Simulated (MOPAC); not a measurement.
# PM6 run of CH7ClOSi2 (SMILES CO[SiH]([SiH3])Cl)

What is the vertical ionisation energy of CH7ClOSi2 at PM6? 

The results are computed with MOPAC 23.2.5.

2 further runs of the same task are left out: 2 set aside as unsound or not needed.

## (1) The molecule

CH7ClOSi2: 12 atoms, total charge 0, spin state singlet. As SMILES, `CO[SiH]([SiH3])Cl`. Geometry: optimised at PM6. This is one conformer, not always the lowest.

Bond lengths: C1–O2 1.403 Å, O2–Si3 1.571 Å, Si3–Si4 2.107 Å, Si3–Cl5 2.058 Å, C1–H6 1.100 Å, C1–H7 1.099 Å, C1–H8 1.100 Å, Si3–H9 1.472 Å, Si4–H10 1.498 Å, Si4–H11 1.510 Å, Si4–H12 1.506 Å. Some angles: C1–O2–Si3 173.8°, O2–Si3–Si4 118.9°, O2–Si3–Cl5 110.4°, Si4–Si3–Cl5 111.1°, O2–C1–H6 107.8°, O2–C1–H7 107.4°, O2–C1–H8 107.5°, O2–Si3–H9 106.8°, Si4–Si3–H9 100.8°, Cl5–Si3–H9 107.8°.

## (2) The harmonic vibrations at PM6

Contents of calc.mop:

```
FORCE THERMO(200,600,200) PM6 AUX(PRECISION=6) T=10M THREADS=1

CO[SiH]([SiH3])Cl
C 1.159171 1 1.979185 1 0.719552 1
O 0.476813 1 0.770986 1 0.509042 1
Si -0.411427 1 -0.517736 1 0.370050 1
Si -0.559341 1 -1.453174 1 -1.512468 1
Cl -2.272978 1 -0.196709 1 1.187548 1
H 0.407662 1 2.765822 1 0.881431 1
H 1.759821 1 2.179416 1 -0.179135 1
H 1.797603 1 1.848833 1 1.605646 1
H 0.248047 1 -1.574894 1 1.153252 1
H -1.239808 1 -0.820528 1 -2.687229 1
H -1.304524 1 -2.710845 1 -1.134279 1
H 0.826757 1 -1.862065 1 -1.934879 1
```

Run with:

```bash
$ mopac calc.mop
```

calc.out:

```text
MOPAC v23.2.5
PM6 CALCULATION RESULTS
[...]
           Empirical Formula: C H7 O Si2 Cl  =    12 atoms
      MOLECULAR POINT GROUP   :   C1
[...]
 DIPOLE           X         Y         Z       TOTAL
 POINT-CHG.    -2.465    -2.346    -0.214     3.410
 HYBRID        -0.416     0.803     0.318     0.959
 SUM           -2.882    -1.543     0.105     3.270
          GRADIENT NORM =   0.05541
[...]
          ZERO POINT ENERGY      44.285 KCAL/MOL
[...]
 FREQUENCY            57.09         C  1 -- H  8         +33.2% (951.1%)      0.5%
[...]
 FREQUENCY            78.84         Si 4 -- H 10         +19.7% (376.8%)      3.1%
[...]
 FREQUENCY          2126.87         Si 3 -- H  9         +98.9% ( 99.7%)    100.0%
[...]
 FREQUENCY          2670.59         C  1 -- H  6         +57.3% ( 78.0%)     99.0%
[...]
 FREQUENCY          2672.48         C  1 -- H  7         +62.4% ( 81.4%)     99.6%
[...]
 FREQUENCY          2745.22         C  1 -- H  7         +35.0% ( 56.9%)     96.5%
[...]
   TEMP. (K)   PARTITION FUNCTION   H.O.F.    ENTHALPY  HEAT CAPACITY ENTROPY
                                   KCAL/MOL   CAL/MOLE    CAL/K/MOL  CAL/K/MOL
 298.00  VIB.     0.1042D+04                  4157.1576    24.5032    27.7584
         ROT.     0.3830D+06                   888.2803     2.9808    28.5279
         INT.     0.3989D+09                  5045.4379    27.4840    56.2862
         TRA.     0.1379D+28                  1480.4672     4.9680    40.4209
         TOT.                     -106.120    6525.9051    32.4521    96.7072
 200.00  VIB.     0.9340D+02                  2049.4696    18.3814    19.2630
         ROT.     0.2106D+06                   596.1613     2.9808    27.3392
[...]
           FORCE CONSTANT IN CARTESIAN COORDINATES (Millidynes/A)
    ATOM   CHEMICAL       X               Y               Z
   NUMBER   SYMBOL  FORCE CONSTANT  FORCE CONSTANT  FORCE CONSTANT
      1       C        6.707188        6.220082        6.199806
      2       O        8.840090        1.085704        0.987014
      3      Si        5.625037        3.160780        3.295789
      4      Si        3.402100        3.604559        4.193858
      5      Cl        0.273785        1.948529        0.150789
      6       H        1.162460        2.955902        1.240360
      7       H        1.150841        2.826132        1.388353
      8       H        1.155410        0.527243        3.678587
      9       H        0.505854        0.410090        2.178251
     10       H        0.245348        0.252841        2.497965
[...]
 * JOB ENDED NORMALLY *
[...]
```

Wall time 0.36 s (1 thread of Intel Xeon 6975P-C (Granite Rapids), shared host).

## (3) The doublet cation: the energy at PM6

Contents of run.mop:

```
PM6 UHF 1SCF DOUBLET DISP CHARGE=1 AUX(PRECISION=6) T=10M THREADS=1
PM6 energy

C      1.159171 +1     1.979185 +1     0.719552 +1
O      0.476813 +1     0.770986 +1     0.509042 +1
Si    -0.411427 +1    -0.517736 +1     0.370050 +1
Si    -0.559341 +1    -1.453174 +1    -1.512468 +1
Cl    -2.272978 +1    -0.196709 +1     1.187548 +1
H      0.407662 +1     2.765822 +1     0.881431 +1
H      1.759821 +1     2.179416 +1    -0.179135 +1
H      1.797603 +1     1.848833 +1     1.605646 +1
H      0.248047 +1    -1.574894 +1     1.153252 +1
H     -1.239808 +1    -0.820528 +1    -2.687229 +1
H     -1.304524 +1    -2.710845 +1    -1.134279 +1
H      0.826757 +1    -1.862065 +1    -1.934879 +1
```

Run with:

```bash
$ mopac run.mop
```

run.out (excerpt; [...] marks lines left out):

```text
MOPAC v23.2.5
PM6 CALCULATION RESULTS
[...]
           Empirical Formula: C H7 O Si2 Cl  =    12 atoms
      MOLECULAR POINT GROUP   :   C1
[...]
     SCF FIELD WAS ACHIEVED
[...]
                              SUM =         90.08593 KCAL/MOL = FINAL HEAT OF FORMATION
          TOTAL ENERGY            =       -903.38323 EV
          ELECTRONIC ENERGY       =      -2932.46010 EV
          CORE-CORE REPULSION     =       2029.07687 EV
          COSMO AREA              =        159.32 SQUARE ANGSTROMS
          COSMO VOLUME            =        155.78 CUBIC ANGSTROMS
          IONIZATION POTENTIAL    =         13.908536 EV
          ALPHA SOMO LUMO (EV)    =        -13.909 -5.610
          BETA  SOMO LUMO (EV)    =        -15.403 -8.332
          NO. OF ALPHA ELECTRONS  =         16
          NO. OF BETA  ELECTRONS  =         15
          MOLECULAR WEIGHT        =        126.6897         POINT GROUP:  C1
[...]
                             CARTESIAN COORDINATES
   1    C        1.159171000     1.979185000     0.719552000
[...]
              NET ATOMIC CHARGES AND DIPOLE CONTRIBUTIONS
  ATOM NO.   TYPE          CHARGE      No. of ELECS.   s-Pop       p-Pop       d-Pop
    1          C          -0.108554        4.1086     1.10648     3.00207
    2          O          -0.449717        6.4497     1.61665     4.83307
    3         Si           0.632387        3.3676     1.09278     1.28847     0.98637
    4         Si           0.532937        3.4671     1.20590     1.81386     0.44729
    5         Cl          -0.113651        7.1137     1.99467     5.11636     0.00262
    6          H           0.166085        0.8339     0.83392
    7          H           0.161315        0.8387     0.83868
    8          H           0.169962        0.8300     0.83004
    9          H           0.068003        0.9320     0.93200
   10          H          -0.018359        1.0184     1.01836
   11          H          -0.019407        1.0194     1.01941
   12          H          -0.021000        1.0210     1.02100
 DIPOLE           X         Y         Z       TOTAL
 POINT-CHG.     3.486    -1.479    -3.009     4.837
 HYBRID        -0.505     0.672     0.125     0.850
 SUM            2.981    -0.806    -2.884     4.225
[...]
                    (S**2)  =    0.758596
[...]
 * JOB ENDED NORMALLY *
[...]
```

It took 0.04 s on 1 thread of Intel Xeon 6975P-C (Granite Rapids), shared host.

## (4) What came out

Level: PM6.

| quantity | value |
| --- | --- |
| run 2, PM6: heat of formation | -106.1 kcal/mol |
| run 2, PM6: lowest harmonic wavenumber | 57 cm⁻¹ |
| run 2, PM6: highest harmonic wavenumber | 2745 cm⁻¹ |
| run 2, PM6: zero-point energy | 185.3 kJ/mol |
| doublet cation: total energy | -33.19872 Eh |
| doublet cation: HOMO energy (over α and β) | -13.91 eV |
| doublet cation: LUMO energy (over α and β) | -8.33 eV |
| doublet cation: heat of formation | 90.1 kcal/mol |
| doublet cation: ⟨S²⟩ | 0.759 |
| vertical ionisation energy (to the doublet cation) | 8.508 eV |

What this shows: The vertical ionisation energy comes to 8.51 eV (196 kcal/mol). All 30 modes (run 2, PM6) are real, so the shape is a minimum at this level.
